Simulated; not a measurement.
# ZrGa: one candidate structure, part 2 of 2

Aim: relax ZrGa from this start, CuPt (L1_1) type (R-3m, No. 166), and see where it ends.

DFT PBE, scalar-relativistic, plane waves, PAW. Earlier steps stand in the parts before.

### 4 Full relaxation

Contents of input.yaml:

```yaml
crystal:
  lattice:
    - [1.5792504347, 0.9117806636, 4.6518010492]
    - [-1.5792504347, 0.9117806636, 4.6518010492]
    - [0.0, -1.8235613271, 4.6518010492]
  atoms:
    - { symbol: Zr, position: [0.0, 0.0, 0.0] }
    - { symbol: Ga, position: [0.5, 0.5, 0.5] }
basis:
  ecutwfc: 420
kpoints:
  mp_grid: { grid: [24, 24, 24] }
hamiltonian:
  xc: pbe
scf:
  occupations: { method: gaussian, width: 0.1 }
output:
  forces: true
  stress: true
  eigenvalues: true
relax:
  adjacent_minimum: "off"
  f_tol: 0.01
  max_steps: 80
  cell: { stress_tol: 0.05 }
```

Command:

```
dft run input.yaml --threads 1 --pin off --max-ram 2560MiB --backend cpu --events-out ev --progress --plain --runs-dir out
```

Standard output:

```text
Warning: RAYON_NUM_THREADS=1 ignored (pool sized by the plan → 1); use --threads N
basis.fft_grid_basis auto: the FFT boxes are laid along the combinations [[1, 0, -1], [0, 1, -1], [0, 0, 1]] of the cell's own vectors, 3.159, 3.159 and 4.996 Å long. The dense box has 24×24×36 points. Along the cell's own vectors, as sized, it would have 36×36×36, 2.25 times as many. Of the 12 symmetry operations that the crystal satisfies within crystal.symmetry.tolerance (time reversal apart; of a slab, those that keep its plane) the dense box along the cell's own vectors carries 12, and the one as laid loses 8 of those. basis.fft_grid_basis: typed keeps the cell's own vectors: state it where this run's energies or levels are differenced outside the engine with another run's, or held beside a run that keeps those vectors.
Engine: dft, aarch64-unknown-linux-gnu
Pseudopotentials: kind: paw
Pseudopotential: Zr, paw, valence charge 12, recommended cutoff 420 eV (normal), Zr.paw
Pseudopotential: Ga, paw, valence charge 13, recommended cutoff 420 eV (normal), Ga.paw
Functional definition: PBE
  parameter kappa = 0.804
  parameter beta = 0.06672455060314922
  exchange = pbe_x(kappa = kappa, mu = beta*pi^2/3)
  correlation = pbe_c(beta = beta)
Crystal: 2 atoms, lattice volume = 40.190 Å³
Basis set: ecut = 420 eV, 795 PW (Γ), FFT grids on a1−a3, a2−a3, a3, exchange–correlation on 48×48×72 points (8 copies of the dense FFT grid, shifted against one another)
Bands: 17, of which v1, the nominal top of the filled ones, is band 13 counted from 1 (12 counted from 0)
Symmetry: 12 space group operations
Space group: R-3m (ITA 166), of the structure as read, at distance tolerance 3.4e-5 Å
k-points: 1313 of 13824
Non-local potential: Zr, projectors of the file, l = 0: 3, l = 1: 2, l = 2: 2, l = 3: 2
Non-local potential: Ga, projectors of the file, l = 0: 2, l = 1: 2, l = 2: 3, l = 3: 1
PAW form: soft (Blöchl's): semilocal exchange-correlation on the pseudo side does not see the compensation charge
PAW one-centre angular grid: Zr, 590 points (default); XC on 64 Gauss nodes
PAW one-centre angular grid: Ga, 590 points (default); XC on 64 Gauss nodes
Initial density: superposition of atomic densities (neutral atoms: chi_scale 0, normalization atom), corrected by the library's trained network
Initial wavefunctions: pseudopotential atomic-orbital guess
Functional: x = pbe(κ = 0.804, μ = 0.2195149727645171), c = pbe(β = 0.06672455060314922)
SCF iter   1: F=—  HF=-7967.480845 eV  |F-HF|=—  |Δ(HF+E_count)|=         —  Δρ=2.20e-3  dr2=1.70e-3  ethr=1.77e-3  ⟨swp⟩=5.0  Hψ=94786  notcnv=0
preconditioner: auto → Kerker (q_TF=auto, 2.521 Å⁻¹)  [metal: Δε(μ)=0.001 eV  Ē_g=17.023 eV  σ=0.100 eV  W_gap=0.01  n_scr=14 (ndim 8)  ℏωp=28.1 eV  f_vac=0.000  D(μ)=1.73/eV (n_scr^D=16)]
SCF iter   2: F=—  HF=-7967.480494 eV  |F-HF|=—  |Δ(HF+E_count)|=   3.51e-4  Δρ=1.46e-3  dr2=7.67e-4  ethr=6.81e-6  ⟨swp⟩=2.6  Hψ=44508  notcnv=0
SCF iter   3: F=—  HF=-7967.480522 eV  |F-HF|=—  |Δ(HF+E_count)|=   2.75e-5  Δρ=5.86e-4  dr2=8.89e-5  ethr=3.07e-6  ⟨swp⟩=2.0  Hψ=33233  notcnv=0
SCF iter   4: F=—  HF=-7967.480427 eV  |F-HF|=—  |Δ(HF+E_count)|=   9.48e-5  Δρ=2.31e-4  dr2=1.02e-5  ethr=3.56e-7  ⟨swp⟩=2.0  Hψ=31579  notcnv=0
SCF iter   5: F=—  HF=-7967.480426 eV  |F-HF|=—  |Δ(HF+E_count)|=   6.72e-7  Δρ=5.67e-5  dr2=1.45e-6  ethr=4.07e-8  ⟨swp⟩=2.0  Hψ=35872  notcnv=0
SCF iter   6: F=—  HF=-7967.480426 eV  |F-HF|=—  |Δ(HF+E_count)|=   1.04e-7  Δρ=2.73e-5  dr2=1.81e-7  ethr=5.79e-9  ⟨swp⟩=2.1  Hψ=36111  notcnv=0
SCF iter   7: F=-7967.480426 eV  HF=-7967.480426 eV  |F-HF|=1.69e-8  |Δ(HF+E_count)|=   5.90e-8  Δρ=9.22e-6  dr2=1.58e-8  ethr=4.00e-10  ⟨swp⟩=4.5  Hψ=70384  notcnv=0
SCF 1 converged in 7 iterations: F = -7967.480426 eV  dr2 = 1.58e-8
relax step   1: F+E_penalty+E_count = -7967.48042616 eV  Δ(F+E_penalty+E_count) = +0.000e0 eV  max|allowed force component| = 5.785e-30 eV/Å  Δτ_max = 0.0000 Å  P = -0.200 GPa  Ω = 40.190 Å³  (7 SCF iters, dr2 threshold 1.00e-7 eV, accepted)
Crystal: 2 atoms, lattice volume = 40.031 Å³
Basis set: ecut = 420 eV, 771 PW (Γ), FFT grids on a1−a3, a2−a3, a3, exchange–correlation on 48×48×72 points (8 copies of the dense FFT grid, shifted against one another)
Initial density: handed on by an earlier stage of this run
Initial wavefunctions: those handed on with the density
iter 1 solved again at ethr=2.59e-7 eV; its pass at ethr=3.10e-3 eV (dr2=6.49e-5 eV) is discarded
SCF iter   1: F=—  HF=-7967.480580 eV  |F-HF|=—  |Δ(HF+E_count)|=         —  Δρ=3.21e-4  dr2=6.57e-5  ethr=2.59e-7  ⟨swp⟩=2.0  Hψ=117759  notcnv=0
preconditioner: auto → Kerker (q_TF=auto, 2.522 Å⁻¹)  [metal: Δε(μ)=0.000 eV  Ē_g=17.020 eV  σ=0.100 eV  W_gap=0.00  n_scr=14 (ndim 8)  ℏωp=28.1 eV  f_vac=0.000  D(μ)=1.73/eV (n_scr^D=16)]
SCF iter   2: F=—  HF=-7967.480569 eV  |F-HF|=—  |Δ(HF+E_count)|=   1.15e-5  Δρ=1.64e-4  dr2=1.73e-5  ethr=2.59e-7  ⟨swp⟩=2.0  Hψ=32821  notcnv=0
SCF iter   3: F=—  HF=-7967.480565 eV  |F-HF|=—  |Δ(HF+E_count)|=   3.75e-6  Δρ=9.04e-5  dr2=3.72e-6  ethr=6.94e-8  ⟨swp⟩=2.0  Hψ=28906  notcnv=0
SCF iter   4: F=—  HF=-7967.480564 eV  |F-HF|=—  |Δ(HF+E_count)|=   1.56e-6  Δρ=2.34e-5  dr2=2.04e-7  ethr=1.49e-8  ⟨swp⟩=2.0  Hψ=32240  notcnv=0
SCF iter   5: F=-7967.480564 eV  HF=-7967.480564 eV  |F-HF|=4.91e-9  |Δ(HF+E_count)|=   3.02e-8  Δρ=4.67e-6  dr2=8.84e-9  ethr=8.00e-10  ⟨swp⟩=4.1  Hψ=77552  notcnv=0
SCF 2 converged in 5 iterations: F = -7967.480564 eV  dr2 = 8.84e-9
relax step   2: F+E_penalty+E_count = -7967.48056362 eV  Δ(F+E_penalty+E_count) = -1.375e-4 eV  max|allowed force component| = 2.671e-31 eV/Å  Δτ_max = 0.0000 Å  P = +0.220 GPa  Ω = 40.031 Å³  energy of the carried Pulay correction = +3.012e-5 eV  (5 SCF iters, dr2 threshold 2.00e-7 eV, accepted)
Crystal: 2 atoms, lattice volume = 40.105 Å³
Basis set: ecut = 420 eV, 783 PW (Γ), FFT grids on a1−a3, a2−a3, a3, exchange–correlation on 48×48×72 points (8 copies of the dense FFT grid, shifted against one another)
iter 1 solved again at ethr=2.55e-7 eV; its pass at ethr=3.10e-3 eV (dr2=6.38e-5 eV) is discarded
SCF iter   1: F=—  HF=-7967.480657 eV  |F-HF|=—  |Δ(HF+E_count)|=         —  Δρ=2.04e-4  dr2=6.67e-5  ethr=2.55e-7  ⟨swp⟩=2.3  Hψ=117109  notcnv=0
preconditioner: auto → Kerker (q_TF=auto, 2.522 Å⁻¹)  [metal: Δε(μ)=0.002 eV  Ē_g=17.023 eV  σ=0.100 eV  W_gap=0.01  n_scr=14 (ndim 8)  ℏωp=28.1 eV  f_vac=0.000  D(μ)=1.73/eV (n_scr^D=16)]
SCF iter   2: F=—  HF=-7967.480646 eV  |F-HF|=—  |Δ(HF+E_count)|=   1.07e-5  Δρ=1.07e-4  dr2=1.77e-5  ethr=2.55e-7  ⟨swp⟩=1.0  Hψ=22369  notcnv=0
SCF iter   3: F=—  HF=-7967.480643 eV  |F-HF|=—  |Δ(HF+E_count)|=   3.46e-6  Δρ=6.16e-5  dr2=1.91e-6  ethr=7.07e-8  ⟨swp⟩=2.0  Hψ=30940  notcnv=0
SCF iter   4: F=-7967.480642 eV  HF=-7967.480642 eV  |F-HF|=8.43e-8  |Δ(HF+E_count)|=   1.06e-6  Δρ=1.68e-5  dr2=1.48e-7  ethr=6.90e-10  ⟨swp⟩=3.1  Hψ=84181  notcnv=0
SCF 3 converged in 4 iterations: F = -7967.480642 eV  dr2 = 1.48e-7
relax step   3: F+E_penalty+E_count = -7967.48064181 eV  Δ(F+E_penalty+E_count) = -7.819e-5 eV  max|allowed force component| = 5.506e-31 eV/Å  Δτ_max = 0.0000 Å  P = +0.062 GPa  Ω = 40.105 Å³  energy of the carried Pulay correction = +1.524e-5 eV  (4 SCF iters, dr2 threshold 1.72e-7 eV, accepted)
Crystal: 2 atoms, lattice volume = 40.153 Å³
iter 1 solved again at ethr=4.26e-7 eV; its pass at ethr=3.10e-3 eV (dr2=1.06e-4 eV) is discarded
SCF iter   1: F=—  HF=-7967.480708 eV  |F-HF|=—  |Δ(HF+E_count)|=         —  Δρ=3.14e-4  dr2=1.14e-4  ethr=4.26e-7  ⟨swp⟩=2.0  Hψ=118729  notcnv=0
preconditioner: auto → Kerker (q_TF=auto, 2.521 Å⁻¹)  [metal: Δε(μ)=0.001 eV  Ē_g=17.017 eV  σ=0.100 eV  W_gap=0.01  n_scr=14 (ndim 8)  ℏωp=28.1 eV  f_vac=0.000  D(μ)=1.73/eV (n_scr^D=16)]
SCF iter   2: F=—  HF=-7967.480693 eV  |F-HF|=—  |Δ(HF+E_count)|=   1.58e-5  Δρ=1.79e-4  dr2=3.27e-5  ethr=4.26e-7  ⟨swp⟩=1.0  Hψ=22349  notcnv=0
SCF iter   3: F=—  HF=-7967.480687 eV  |F-HF|=—  |Δ(HF+E_count)|=   5.77e-6  Δρ=7.08e-5  dr2=2.13e-6  ethr=1.31e-7  ⟨swp⟩=2.0  Hψ=31232  notcnv=0
SCF iter   4: F=—  HF=-7967.480685 eV  |F-HF|=—  |Δ(HF+E_count)|=   1.56e-6  Δρ=2.20e-5  dr2=2.08e-7  ethr=8.52e-9  ⟨swp⟩=2.0  Hψ=32487  notcnv=0
SCF iter   5: F=-7967.480685 eV  HF=-7967.480685 eV  |F-HF|=3.73e-9  |Δ(HF+E_count)|=   3.43e-8  Δρ=5.56e-6  dr2=9.21e-9  ethr=1.05e-10  ⟨swp⟩=4.1  Hψ=77403  notcnv=0
SCF 4 converged in 5 iterations: F = -7967.480685 eV  dr2 = 9.21e-9
relax step   4: F+E_penalty+E_count = -7967.48068522 eV  Δ(F+E_penalty+E_count) = -4.340e-5 eV  max|allowed force component| = 1.052e-29 eV/Å  Δτ_max = 0.0000 Å  P = -0.002 GPa  Ω = 40.153 Å³  energy of the carried Pulay correction = +4.897e-6 eV  (5 SCF iters, dr2 threshold 2.63e-8 eV, accepted)
Initial wavefunctions: pseudopotential atomic-orbital guess (no wavefunctions were taken with the density)
iter 1 solved again at ethr=4.13e-8 eV; its pass at ethr=3.10e-3 eV (dr2=1.03e-5 eV) is discarded
SCF iter   1: F=—  HF=-7967.480650 eV  |F-HF|=—  |Δ(HF+E_count)|=         —  Δρ=1.49e-4  dr2=1.95e-7  ethr=4.13e-8  ⟨swp⟩=3.4  Hψ=161013  notcnv=0
preconditioner: auto → Kerker (q_TF=auto, 2.521 Å⁻¹)  [metal: Δε(μ)=0.000 eV  Ē_g=17.015 eV  σ=0.100 eV  W_gap=0.00  n_scr=14 (ndim 8)  ℏωp=28.1 eV  f_vac=0.000  D(μ)=1.73/eV (n_scr^D=16)]
SCF iter   2: F=—  HF=-7967.480672 eV  |F-HF|=—  |Δ(HF+E_count)|=   2.19e-5  Δρ=7.56e-5  dr2=5.07e-8  ethr=7.79e-10  ⟨swp⟩=1.3  Hψ=24229  notcnv=0
SCF iter   3: F=—  HF=-7967.480680 eV  |F-HF|=—  |Δ(HF+E_count)|=   7.88e-6  Δρ=2.75e-6  dr2=1.67e-9  ethr=2.03e-10  ⟨swp⟩=2.2  Hψ=28211  notcnv=0
SCF iter   4: F=—  HF=-7967.480680 eV  |F-HF|=—  |Δ(HF+E_count)|=  1.27e-11  Δρ=8.03e-7  dr2=2.95e-10  ethr=6.66e-12  ⟨swp⟩=2.0  Hψ=32874  notcnv=0
SCF iter   5: F=—  HF=-7967.480680 eV  |F-HF|=—  |Δ(HF+E_count)|=  1.66e-10  Δρ=2.66e-7  dr2=3.35e-11  ethr=1.18e-12  ⟨swp⟩=2.6  Hψ=33637  notcnv=0
SCF iter   6: F=-7967.480680 eV  HF=-7967.480680 eV  |F-HF|=0.00e0  |Δ(HF+E_count)|=  1.82e-12  Δρ=6.42e-8  dr2=1.31e-12  ethr=1.00e-12  ⟨swp⟩=5.0  Hψ=80302  notcnv=0
SCF 5 converged in 6 iterations: F = -7967.480680 eV  dr2 = 1.31e-12
relax step   5: F+E_penalty+E_count = -7967.48067980 eV  Δ(F+E_penalty+E_count) = +5.418e-6 eV  max|allowed force component| = 2.945e-29 eV/Å  Δτ_max = 0.0000 Å  P = -0.002 GPa  Ω = 40.153 Å³  stress off target by 2.18e-2 GPa  SCF on the basis re-selected at this cell (its energy is not comparable with the rows above)  (6 SCF iters)
basis re-selected at this cell: Δ(F+E_penalty+E_count) = +5.418e-6 eV, ΔP = +0.000 GPa vs the last step (what re-selecting the basis moved, of the pressure what is left beyond the Pulay correction that the steps carried, after the strain that the cell walked since its last selection, with what the two solves' SCF thresholds leave and, on support functions, any second-order correction that the steps lacked; it is no measure of the basis error at this ecutwfc). This SCF's stress stands 2.18e-2 GPa from its target on what of the cell is left free (relax.cell.stress_tol is 5.00e-2 GPa) and its largest allowed force component is 2.95e-29 eV/Å (relax.f_tol is 1.00e-2 eV/Å): within both
SCF converged after 6 iterations
Free energy (F): -7967.480680 eV
Harris-Foulkes:  -7967.480680 eV  (|F-HF|=0.00e0)
Internal energy: -7967.472018 eV  (E = F + TS)
E sigma→0 (E₀):  -7967.476349 eV
Entropy (-TS):   -0.008662 eV (-4.331 meV/atom)
Fermi energy:    12.567245 eV
--- Per-component energies (eV) ---
  E_band       = -106.902758
  E_kinetic    = 448.812437
  E_local      = -2394.231163  (includes V_loc(G=0)·N_el)
  E_nonlocal   = 502.295333
  E_hartree    = 1036.234889
  E_xc         = -231.502612
  E_vxc        = -249.804183  (∫ρ·V_xc dr)
  E_paw        = -4939.846244  (= ΣΔE_a)
  E_vpaw       = -486.444843  (= ΣTr[D̂ρ^β])
  E_aug_tail   = -0.000086  (compensation charges beyond the density's cutoff)
  E_ewald      = -2389.234572
  E_smearing   = -0.008662  (= −TS)
  E_closure    = 0.000000  (closes the sum)
  Σ components = -7967.480680   (vs F -7967.480680, Δ=0.00e0)
--- Forces (eV/Å), atoms counted from 1 ---
  atom   1  Zr     0.00000000     0.00000000     0.00000000
  atom   2  Ga    -0.00000000    -0.00000000     0.00000000
  max |Σ_I F_I| component: 1.09e-28 eV/Å
--- Stress (GPa, compression-positive) ---
        0.008155      -0.000000      -0.000000
       -0.000000       0.008155      -0.000000
       -0.000000      -0.000000      -0.021849
  P = ⅓ Tr σ = -0.0018 GPa (-0.018 kbar)
--- Band table (eV; the first three rows and the last of 1313) ---
  k-point 0: bands = ["-36.1367", "-14.3008", "-13.7139", "-13.7139", "-1.8638", "-1.8638", "-1.7985", "-1.7296", "-1.7296", "3.5165", "10.2404", "11.8171", "13.8691", "13.8691", "15.9690", "15.9690", "18.9330"]
  k-point 1: bands = ["-36.1349", "-14.2986", "-13.7288", "-13.7172", "-1.8643", "-1.8615", "-1.7968", "-1.7308", "-1.7297", "3.5558", "10.2844", "11.7862", "13.8113", "13.9162", "15.9253", "15.9877", "18.9153"]
  k-point 2: bands = ["-36.1295", "-14.2922", "-13.7722", "-13.7270", "-1.8661", "-1.8547", "-1.7914", "-1.7342", "-1.7302", "3.6732", "10.4086", "11.7048", "13.6476", "14.0567", "15.8008", "16.0277", "18.8569"]
  k-point 1312: bands = ["-36.1363", "-14.3240", "-13.7148", "-13.7148", "-1.8599", "-1.8599", "-1.7917", "-1.7234", "-1.7234", "4.6478", "7.6967", "12.2895", "13.7147", "13.7147", "15.9035", "15.9035", "21.3247"]
--- Relaxed structure (4 steps of the walk, 4 accepted, 1 SCFs on fresh bases) ---
  F+E_penalty+E_count = -7967.48067980 eV   max|allowed force component| = 2.945e-29 eV/Å   (the final SCF, on the basis selected at the relaxed cell)
  cell:  # Å, volume = 40.1532 Å³
    - [1.5830202097732364, 0.9139571442617687, 4.625480544643303]
    - [-1.5830202097732364, 0.9139571442617687, 4.625480544643303]
    - [2.0626531775103725e-33, -1.8279142884738195, 4.6254805446531275]
  atoms:
    - { symbol: Zr, position: [-2.9702136009530347e-35, -7.162318943118279e-35, 4.614986318995401e-35] }
    - { symbol: Ga, position: [0.5, 0.5, 0.5] }
```

Wall time 4.2 min (1 thread of Arm Neoverse V1, shared host); peak memory 1.2 GiB.

The steps of the relaxation:

```
step  energy from step 1 (eV/cell)  largest force component (eV/Å)  pressure (GPa)  volume (Å³)
   1                        0.0000                          0.0000           -0.20        40.19
   2                       -0.0001                          0.0000            0.22        40.03
   3                       -0.0002                          0.0000            0.06        40.11
   4                       -0.0003                          0.0000            0.00        40.15
   5                       -0.0003                          0.0000            0.00        40.15
```

Step 1 is the start. Step 5 repeats the geometry before it on a plane-wave basis chosen anew for that cell, so its energy need not be comparable with the rows above.

Lengths and angles in the start's conventional setting:

|  | before | after | change |
| --- | --- | --- | --- |
| a (Å) | 3.159 | 3.166 | +0.2 % |
| b (Å) | 3.159 | 3.166 | +0.2 % |
| c (Å) | 13.955 | 13.876 | -0.6 % |
| volume (Å³/atom) | 20.09 | 20.08 | -0.1 % |
| shortest distance (Å) | 2.956 | 2.948 | -0.3 % |
| space group (0.01 Å) | R-3m | R-3m | same |

Forces and stress were held to the start's 12 operations: a distortion of lower symmetry was not tested.

### 5 Results

What follows sums up all 2 parts. Changes of volume or cell count from the first structure of part 1.

Formation energies count from the elements, computed with the same settings in runs not shown here.

| quantity | value |
| --- | --- |
| cell (conventional) | a = 3.166 Å, b = 3.166 Å, c = 13.876 Å, α = 90.00°, β = 90.00°, γ = 120.00° |
| space group | R-3m (No. 166) |
| volume | 20.08 Å³/atom |
| gap on the mesh | none (metal) |
| formation energy from the elements | -0.311 eV/atom |

What this shows: The space group stayed R-3m, and from the first guess the volume went from 18.92 to 20.08 Å³/atom. With -0.31 eV/atom it lies under the elements, which doesn't yet make it stable against other compounds of them.
